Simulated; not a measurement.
# MgBrF: the cost of one run

Computed with an electronic-structure code (DFT PBE, scalar-relativistic, plane waves, PAW, unless a step's input says otherwise).

1 further run of the same task is left out (set aside as unsound or not needed).

## 1. The structure to begin with

The structure is tetragonal, space group P4/nmm (No. 129). Conventional cell: a = 4.224 Å, b = 4.224 Å, c = 7.382 Å, α = 90.00°, β = 90.00°, γ = 90.00°. Sr (site symmetry 4mm) is surrounded by 4 F at 2.51 Å and 5 Br at 3.23 to 3.43 Å. Around Br (site symmetry 4mm) lie 5 Sr at 3.23 to 3.43 Å. F (site symmetry -4m2) has 4 Sr at 2.51 Å as nearest neighbours.

Structure file:

```cif
data_structure
_symmetry_space_group_name_H-M 'P 1'
_symmetry_Int_Tables_number 1
_cell_length_a 4.2239
_cell_length_b 4.2239
_cell_length_c 7.3816
_cell_angle_alpha 90.000
_cell_angle_beta 90.000
_cell_angle_gamma 90.000
_cell_volume 131.70
loop_
_atom_site_label
_atom_site_type_symbol
_atom_site_fract_x
_atom_site_fract_y
_atom_site_fract_z
_atom_site_occupancy
Sr1 Sr 0.00000 0.50000 0.81510 1
Sr2 Sr 0.50000 0.00000 0.18490 1
Br1 Br 0.50000 0.00000 0.64895 1
Br2 Br 0.00000 0.50000 0.35105 1
F1 F 0.50000 0.50000 0.00000 1
F2 F 0.00000 0.00000 0.00000 1
```

The structure comes from the Materials Project (structure only).

## 2. Substitution of an element, cell strained: Sr → Mg, first probe

What differs from the listed cell: Mg takes all sites of Sr, and lengths are scaled by 0.913 as a first guess of the size; strain xx, yy, zz, yz, xz, xy = -3.9, -3.9, -3.9, +0.0, +0.0, +0.0 %.

Contents of input.yaml:

```yaml
crystal:
  lattice:
    - [3.7038408718, 0.0, 0.0]
    - [0.0, 3.7038408718, 0.0]
    - [0.0, 0.0, 6.4727060779]
  atoms:
    - { symbol: Mg, position: [0.0, 0.5, 0.81510162] }
    - { symbol: Mg, position: [0.5, 0.0, 0.18489838] }
    - { symbol: Br, position: [0.5, 0.0, 0.64895357] }
    - { symbol: Br, position: [0.0, 0.5, 0.35104643] }
    - { symbol: F, position: [0.5, 0.5, 0.0] }
    - { symbol: F, position: [0.0, 0.0, 0.0] }
basis:
  ecutwfc: 420
kpoints:
  mp_grid: { grid: [6, 6, 4] }
hamiltonian:
  xc: pbe
scf:
  occupations: { method: gaussian, width: 0.1 }
output:
  forces: true
  stress: true
  eigenvalues: true
```

Command:

```
dft run input.yaml --threads 1 --pin off --max-ram 1331MiB --backend cpu --events-out ev --progress --plain --runs-dir out
```

What time and memory should one allow on 1 thread of an x86-64 CPU, shared host?

About 3 s, with a peak of 0.43 GiB.
